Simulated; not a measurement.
# Al4Cu: further runs on a relaxed guess

Aim: for this structure of Al4Cu, see whether it has a gap, which orbitals make up the states near it and how charge is shared, tighten the relaxation, compute its phonons and repeat the electronic structure at other levels of theory.

Computed with an electronic-structure code (DFT PBE, scalar-relativistic, plane waves, PAW, unless a step names another level, unless a step's input says otherwise).

2 further runs of the same task are left out: 2 that didn't finish.

### Step 1. The starting structure

Symmetry: I4/mmm, No. 139, tetragonal system. The conventional cell has a = 2.833 Å, b = 2.833 Å, c = 19.113 Å, α = 90.00°, β = 90.00°, γ = 90.00°. Al (site symmetry 4mm) is surrounded by 4 Cu at 2.62 Å and 8 Al at 2.83 to 2.88 Å. Al (site symmetry 4mm) is surrounded by 12 Al at 2.83 to 2.88 Å. Cu (site symmetry 4/mmm) is surrounded by 8 Al at 2.62 Å and 4 Cu at 2.83 Å.

Coordinates:

```cif
data_structure
_symmetry_space_group_name_H-M 'P 1'
_symmetry_Int_Tables_number 1
_cell_length_a 9.7641
_cell_length_b 9.7641
_cell_length_c 9.7641
_cell_angle_alpha 163.316
_cell_angle_beta 163.316
_cell_angle_gamma 23.680
_cell_volume 76.71
loop_
_atom_site_label
_atom_site_type_symbol
_atom_site_fract_x
_atom_site_fract_y
_atom_site_fract_z
_atom_site_occupancy
Al1 Al 0.58803 0.58803 0.00000 1
Al2 Al 0.19607 0.19607 0.00000 1
Al3 Al 0.80393 0.80393 0.00000 1
Al4 Al 0.41197 0.41197 0.00000 1
Cu1 Cu 0.00000 0.00000 0.00000 1
```

The cell was relaxed beforehand at this level, from a generated guess; it needn't be the stable form of this composition. At a tolerance of 0.05 Å it has space group I4/mmm (No. 139); it has 15.34 Å³/atom, an uncorrected energy of -0.07 eV/atom over the elements.

### Step 2. Bands, states and charges

Input file input.yaml:

```yaml
crystal:
  lattice:
    - [-1.4165763331, 1.4165763331, 9.5563277199]
    - [1.4165763331, -1.4165763331, 9.5563277199]
    - [1.4165763331, 1.4165763331, -9.5563277199]
  atoms:
    - { symbol: Al, position: [0.5880348408, 0.5880348408, 0.0] }
    - { symbol: Al, position: [0.1960745578, 0.1960745578, 0.0] }
    - { symbol: Al, position: [0.8039254422, 0.8039254422, 0.0] }
    - { symbol: Al, position: [0.4119651592, 0.4119651592, 0.0] }
    - { symbol: Cu, position: [0.0, 0.0, 0.0] }
basis:
  ecutwfc: 420
kpoints:
  mp_grid: { grid: [18, 18, 18] }
  band_path:
    path:
      - [[0.0, 0.0, 0.0], [0.0, 0.0, 0.5], [0.25, 0.25, 0.25], [0.0, 0.5, 0.0], [0.0, 0.0, 0.0], [0.5, 0.5, -0.5], [0.25549336, 0.74450664, -0.25549336]]
      - [[-0.25549336, 0.25549336, 0.25549336], [0.0, 0.0, 0.0]]
      - [[0.0, 0.0, 0.5], [-0.01098672, 0.01098672, 0.5]]
      - [[0.5, 0.5, -0.01098672], [0.5, 0.5, -0.5]]
    npoints: 14
hamiltonian:
  xc: pbe
scf:
  occupations: { method: gaussian, width: 0.1 }
  n_extra_bands: 12
output:
  forces: true
  stress: true
  eigenvalues: true
  populations: true
  dos: { projected: true, de: 0.02, nscf_kmesh: { grid: [22, 22, 22] } }
  bader: true
  write_density: true
  write_potential: true
  elf: true
  volumetric_format: npy
```

Run with:

```console
$ dft run input.yaml --threads 1 --pin off --max-ram 2560MiB --backend cpu --events-out ev --progress --plain --runs-dir out
```

Log:

```text
Warning: RAYON_NUM_THREADS=1 ignored (pool sized by the plan → 1); use --threads N
basis.fft_grid_basis auto: the FFT boxes are laid along the combinations [[1, -1, 0], [0, 1, 0], [1, 0, 1]] of the cell's own vectors, 4.007, 9.764 and 2.833 Å long. The dense box has 27×72×20 points. Along the cell's own vectors, as sized, it would have 72×72×72, 9.60 times as many. Of the 16 symmetry operations that the crystal satisfies within crystal.symmetry.tolerance (time reversal apart; of a slab, those that keep its plane) the dense box along the cell's own vectors carries 16, and the one as laid loses 14 of those. basis.fft_grid_basis: typed keeps the cell's own vectors: state it where this run's energies or levels are differenced outside the engine with another run's, or held beside a run that keeps those vectors. Those combinations have planes normal to reciprocal vector 3, as the cell's own vectors have. Each planar average written beside output.write_density, output.write_potential has a row for each plane of the box: 20. The volumetric files lie along those combinations, not along the cell's own vectors: a cube or XSF file states them, and fields.json those of NumPy files.
scf.n_extra_bands = 12 over 16 filled bands (N_el = 31.0): the run solves 28 bands
Engine: dft, x86_64-unknown-linux-gnu
Pseudopotentials: kind: paw
Pseudopotential: Al, paw, valence charge 3, recommended cutoff 420 eV (normal), Al.paw
Pseudopotential: Cu, paw, valence charge 19, recommended cutoff 420 eV (normal), Cu.paw
Functional definition: PBE
  parameter kappa = 0.804
  parameter beta = 0.06672455060314922
  exchange = pbe_x(kappa = kappa, mu = beta*pi^2/3)
  correlation = pbe_c(beta = beta)
Crystal: 5 atoms, lattice volume = 76.706 Å³
Basis set: ecut = 420 eV, 1507 PW (Γ), FFT grids on a1−a2, a2, a1+a3, exchange–correlation on 54×144×40 points (8 copies of the dense FFT grid, shifted against one another)
Bands: 28, of which v1, the nominal top of the filled ones, is band 16 counted from 1 (15 counted from 0)
Symmetry: 16 space group operations
Space group: I4/mmm (ITA 139), of the structure as read, at distance tolerance 4.2e-5 Å
k-points: 480 of 5832
Non-local potential: Al, projectors of the file, l = 0: 2, l = 1: 2, l = 2: 1
Non-local potential: Cu, projectors of the file, l = 0: 3, l = 1: 2, l = 2: 3, l = 3: 1
PAW form: soft (Blöchl's): semilocal exchange-correlation on the pseudo side does not see the compensation charge
PAW one-centre angular grid: Al, 110 points (default); XC on 64 Gauss nodes
PAW one-centre angular grid: Cu, 590 points (default); XC on 64 Gauss nodes
Initial density: superposition of atomic densities (neutral atoms: chi_scale 0, normalization atom), corrected by the library's trained network
Initial wavefunctions: pseudopotential atomic-orbital guess
Functional: x = pbe(κ = 0.804, μ = 0.2195149727645171), c = pbe(β = 0.06672455060314922)
SCF iter   1: F=—  HF=-8775.533472 eV  |F-HF|=—  |Δ(HF+E_count)|=         —  Δρ=1.18e-3  dr2=3.93e-3  ethr=1.77e-3  ⟨swp⟩=6.8  Hψ=73304  notcnv=0  defer=627
preconditioner: auto → Kerker (q_TF=auto, 2.346 Å⁻¹)  [metal: Δε(μ)=0.003 eV  Ē_g=10.019 eV  σ=0.100 eV  W_gap=0.01  n_scr=14 (ndim 8)  ℏωp=20.3 eV  f_vac=0.000  D(μ)=2.00/eV (n_scr^D=6)]
SCF iter   2: F=—  HF=-8775.533434 eV  |F-HF|=—  |Δ(HF+E_count)|=   3.80e-5  Δρ=8.11e-4  dr2=1.38e-3  ethr=1.27e-5  ⟨swp⟩=1.1  Hψ=17319  notcnv=0  defer=800
SCF iter   3: F=—  HF=-8775.533440 eV  |F-HF|=—  |Δ(HF+E_count)|=   5.83e-6  Δρ=9.77e-4  dr2=6.30e-4  ethr=4.44e-6  ⟨swp⟩=2.3  Hψ=15675  notcnv=0  defer=800
SCF iter   4: F=—  HF=-8775.533332 eV  |F-HF|=—  |Δ(HF+E_count)|=   1.08e-4  Δρ=2.07e-4  dr2=3.93e-5  ethr=2.03e-6  ⟨swp⟩=2.2  Hψ=13394  notcnv=0  defer=800
SCF iter   5: F=—  HF=-8775.533333 eV  |F-HF|=—  |Δ(HF+E_count)|=   1.67e-6  Δρ=8.44e-5  dr2=7.33e-6  ethr=1.27e-7  ⟨swp⟩=1.0  Hψ=10723  notcnv=0  defer=800
SCF iter   6: F=—  HF=-8775.533333 eV  |F-HF|=—  |Δ(HF+E_count)|=   1.25e-7  Δρ=1.83e-5  dr2=3.41e-7  ethr=2.36e-8  ⟨swp⟩=1.0  Hψ=10730  notcnv=0  defer=800
SCF iter   7: F=-8775.533333 eV  HF=-8775.533333 eV  |F-HF|=3.69e-9  |Δ(HF+E_count)|=   2.58e-8  Δρ=2.20e-6  dr2=5.59e-9  ethr=3.23e-10  ⟨swp⟩=12.2  Hψ=79552  notcnv=0
SCF 1 converged in 7 iterations: F = -8775.533333 eV  dr2 = 5.59e-9
NSCF: frozen V_eff on 130 k-points
NSCF: frozen V_eff on 834 k-points
SCF converged after 7 iterations
Free energy (F): -8775.533333 eV
Harris-Foulkes:  -8775.533333 eV  (|F-HF|=3.69e-9)
Internal energy: -8775.523285 eV  (E = F + TS)
E sigma→0 (E₀):  -8775.528309 eV
Entropy (-TS):   -0.010049 eV (-2.010 meV/atom)
Fermi energy:    9.603037 eV
--- Per-component energies (eV) ---
  E_band       = -453.355034
  E_kinetic    = 391.667722
  E_local      = -8538.233676  (includes V_loc(G=0)·N_el)
  E_nonlocal   = 427.862324
  E_hartree    = 3980.034192
  E_xc         = -249.265578
  E_vxc        = -232.459117  (∫ρ·V_xc dr)
  E_paw        = -3529.898471  (= ΣΔE_a)
  E_vpaw       = -462.258969  (= ΣTr[D̂ρ^β])
  E_aug_tail   = 0.000271  (compensation charges beyond the density's cutoff)
  E_ewald      = -1257.690069
  E_smearing   = -0.010049  (= −TS)
  E_closure    = -0.000000  (closes the sum)
  Σ components = -8775.533333   (vs F -8775.533333, Δ=0.00e0)
--- Forces (eV/Å), atoms counted from 1 ---
  atom   1  Al    -0.00000000     0.00000000    -0.00704335
  atom   2  Al    -0.00000000    -0.00000000     0.00266033
  atom   3  Al     0.00000000     0.00000000    -0.00266033
  atom   4  Al     0.00000000     0.00000000     0.00704335
  atom   5  Cu    -0.00000000    -0.00000000     0.00000000
  max |Σ_I F_I| component: 8.67e-19 eV/Å
--- Stress (GPa, compression-positive) ---
       -0.015376      -0.000000       0.000000
       -0.000000      -0.015376      -0.000000
       -0.000000      -0.000000      -0.035413
  P = ⅓ Tr σ = -0.0221 GPa (-0.221 kbar)
--- Band table (eV; the first three rows and the last of 480) ---
  k-point 0: bands = ["-103.9891", "-61.3946", "-61.3208", "-61.3208", "-1.5299", "-0.0179", "0.2121", "4.2462", "4.8823", "5.2141", "6.0277", "6.0277", "6.2462", "6.3938", "12.4233", "13.6841", "15.3573", "15.8899", "15.8899", "16.0533", "16.0533", "16.3710", "18.1580", "18.8981", "18.8981", "19.0082", "19.0082", "19.3172"]
  k-point 1: bands = ["-103.9891", "-61.3945", "-61.3213", "-61.3213", "-1.4153", "0.0911", "0.3271", "4.3350", "4.9259", "5.2349", "6.0017", "6.0942", "6.2814", "6.3648", "12.5370", "13.7466", "13.8439", "14.4761", "15.1655", "15.4825", "16.8059", "17.5195", "17.6372", "18.1925", "18.3569", "18.4353", "20.2071", "20.3550"]
  k-point 2: bands = ["-103.9889", "-61.3943", "-61.3226", "-61.3225", "-1.0724", "0.4169", "0.6705", "4.5869", "5.0330", "5.2980", "5.9253", "6.2735", "6.3196", "6.4021", "12.3024", "12.8497", "12.9317", "13.7740", "13.9016", "14.5569", "15.3757", "16.1944", "16.9312", "17.1933", "19.7777", "20.3426", "21.2984", "21.4815"]
  k-point 479: bands = ["-103.9891", "-61.3946", "-61.3208", "-61.3208", "-1.1622", "-1.0800", "1.9682", "2.1705", "5.2141", "5.4161", "6.0277", "6.0277", "6.3938", "7.7465", "9.7916", "15.3613", "15.5832", "15.5832", "16.4037", "17.0168", "17.0168", "17.2072", "17.2072", "17.2982", "17.9758", "18.2693", "19.2887", "20.4163"]
--- Löwdin populations: 5 sites ---
  site symbol       q [e]
     0     Al      3.2352
     1     Al      2.9526
     2     Al      2.9526
     3     Al      3.2352
     4     Cu     18.3545
  spilling = 0.008707 (of n_electrons = 31.000000)
--- Bader charges: 5 sites ---
  site symbol  charge [e]  shift [e]
     0     Al      0.5444     0.0002
     1     Al      0.0112     0.0000
     2     Al      0.0112     0.0000
     3     Al      0.5444     0.0002
     4     Cu     -1.1113     0.0004
  estimated error of the sums over rays = 3.2e-4 e
```

It took 4 min on 1 thread of Intel Xeon at 2.70GHz, shared host; peak memory 1.3 GiB.

By site:

| atom | Löwdin electrons | Bader charge (e) | Bader volume (Å³) |
| --- | --- | --- | --- |
| Al1 | 3.24 | +0.54 | 13.2 |
| Al2 | 2.95 | +0.01 | 16.5 |
| Al3 | 2.95 | +0.01 | 16.5 |
| Al4 | 3.24 | +0.54 | 13.2 |
| Cu5 | 18.35 | -1.11 | 17.3 |

The Löwdin counts miss 0.27 of the 31 electrons, which the atomic orbitals do not span, so they are no charges.

From bands.tsv, the levels nearest the Fermi level at the path's corners, in eV from the Fermi level:

| point | band 13 | band 14 | band 15 | band 16 | band 17 | band 18 | band 19 | band 20 |
| --- | --- | --- | --- | --- | --- | --- | --- | --- |
| Γ | -3.36 | -3.21 | 2.82 | 4.08 | 5.75 | 6.29 | 6.29 | 6.45 |
| X | -1.07 | -1.04 | -1.00 | -0.85 | 0.01 | 0.01 | 0.93 | 1.21 |
| P | -1.70 | -1.05 | -1.02 | -0.03 | -0.03 | 0.01 | 0.01 | 1.80 |
| N | -3.48 | -3.36 | -2.31 | -1.86 | -0.71 | 1.18 | 2.21 | 5.20 |
| Γ | -3.36 | -3.21 | 2.82 | 4.08 | 5.75 | 6.29 | 6.29 | 6.45 |
| M | -3.21 | -1.86 | 0.19 | 5.76 | 5.98 | 5.98 | 6.80 | 7.41 |
| S | -3.48 | -3.20 | -2.53 | -2.13 | 0.09 | 0.52 | 2.83 | 3.99 |
| S0 | -3.48 | -3.20 | -2.53 | -2.13 | 0.09 | 0.52 | 2.83 | 3.99 |
| Γ | -3.36 | -3.21 | 2.82 | 4.08 | 5.75 | 6.29 | 6.29 | 6.45 |
| X | -1.07 | -1.04 | -1.00 | -0.85 | 0.01 | 0.01 | 0.93 | 1.21 |
| R | -1.04 | -1.00 | -0.96 | -0.85 | 0.00 | 0.06 | 0.88 | 1.11 |
| G | -1.04 | -1.00 | -0.96 | -0.85 | 0.00 | 0.06 | 0.88 | 1.11 |
| M | -3.21 | -1.86 | 0.19 | 5.76 | 5.98 | 5.98 | 6.80 | 7.41 |

Counts of states by energy window (eV from the Fermi level), total and by projection:

```csv
from,to,total,Al 3s,Al 3p,Cu 3d
-8,-7,1.10,0.34,0.66,0.03
-7,-6,1.37,0.39,0.77,0.12
-6,-5,1.99,0.48,0.84,0.60
-5,-4,4.87,0.33,1.15,3.30
-4,-3,5.91,0.26,0.90,4.67
-3,-2,2.10,0.33,1.08,0.61
-2,-1,1.97,0.43,1.17,0.25
-1,0,1.66,0.39,1.00,0.11
0,1,1.94,0.53,1.07,0.08
1,2,1.98,0.53,1.09,0.05
2,3,2.06,0.54,1.12,0.04
3,4,2.22,0.51,1.21,0.04
4,5,2.39,0.45,1.34,0.03
```

The solved bands begin to run out at 5.6 eV, so nothing above is shown.

Below -8 eV lie 10 or so more states.

The maps below are laid out on this run's own conventional cell (a, b, c = 2.833, 2.833, 19.113 Å).

Density in a lattice plane of the grid's cell (edges 2.83 and 19.11 Å, at 0.000 of the third edge), which holds Al and Cu.

Ten even steps from '0' (0.07 e/Å³) to '9' (69.94 e/Å³):
```
000000
000000
000000
000000
000000
000000
000000
000000
000000
000000
000000
000000
000000
000000
000000
000000
000000
000000
000000
910001
```
Columns run along the first of these edges and rows up along the second, over one cell in 6 and 20 even steps from the bottom left corner. Atoms in the plane (fractional): Al at (0.00, 0.59), Al at (0.00, 0.20), Al at (0.00, 0.80), Al at (0.00, 0.41), Cu at (0.00, 0.00).

ELF in the same plane.

Values, 12 rows by 6 columns:
```
0.26 0.35 0.53 0.61 0.53 0.35
0.08 0.33 0.65 0.62 0.65 0.33
0.51 0.58 0.60 0.59 0.60 0.58
0.37 0.44 0.56 0.62 0.56 0.44
0.22 0.06 0.56 0.61 0.56 0.06
0.27 0.29 0.29 0.27 0.29 0.29
0.22 0.06 0.56 0.61 0.56 0.06
0.37 0.44 0.56 0.62 0.56 0.44
0.51 0.58 0.60 0.59 0.60 0.58
0.08 0.33 0.65 0.62 0.65 0.33
0.26 0.35 0.53 0.61 0.53 0.35
0.93 0.43 0.17 0.27 0.17 0.43
```
Columns run along the first of these edges and rows up along the second, over one cell in 6 and 12 even steps from the bottom left corner. Atoms in the plane (fractional): Al at (0.00, 0.59), Al at (0.00, 0.20), Al at (0.00, 0.80), Al at (0.00, 0.41), Cu at (0.00, 0.00).

Both are smooth fields of the valence electrons: close to the nuclei they are not physical.

Maxima of ELF outside the ion cores: 0.66 beside Al, off the lines to its neighbours, 1.1 Å from Al; 0.63 on the Al–Al line, 1.1 Å from Al.

(Part 1 of 3 ends here.)
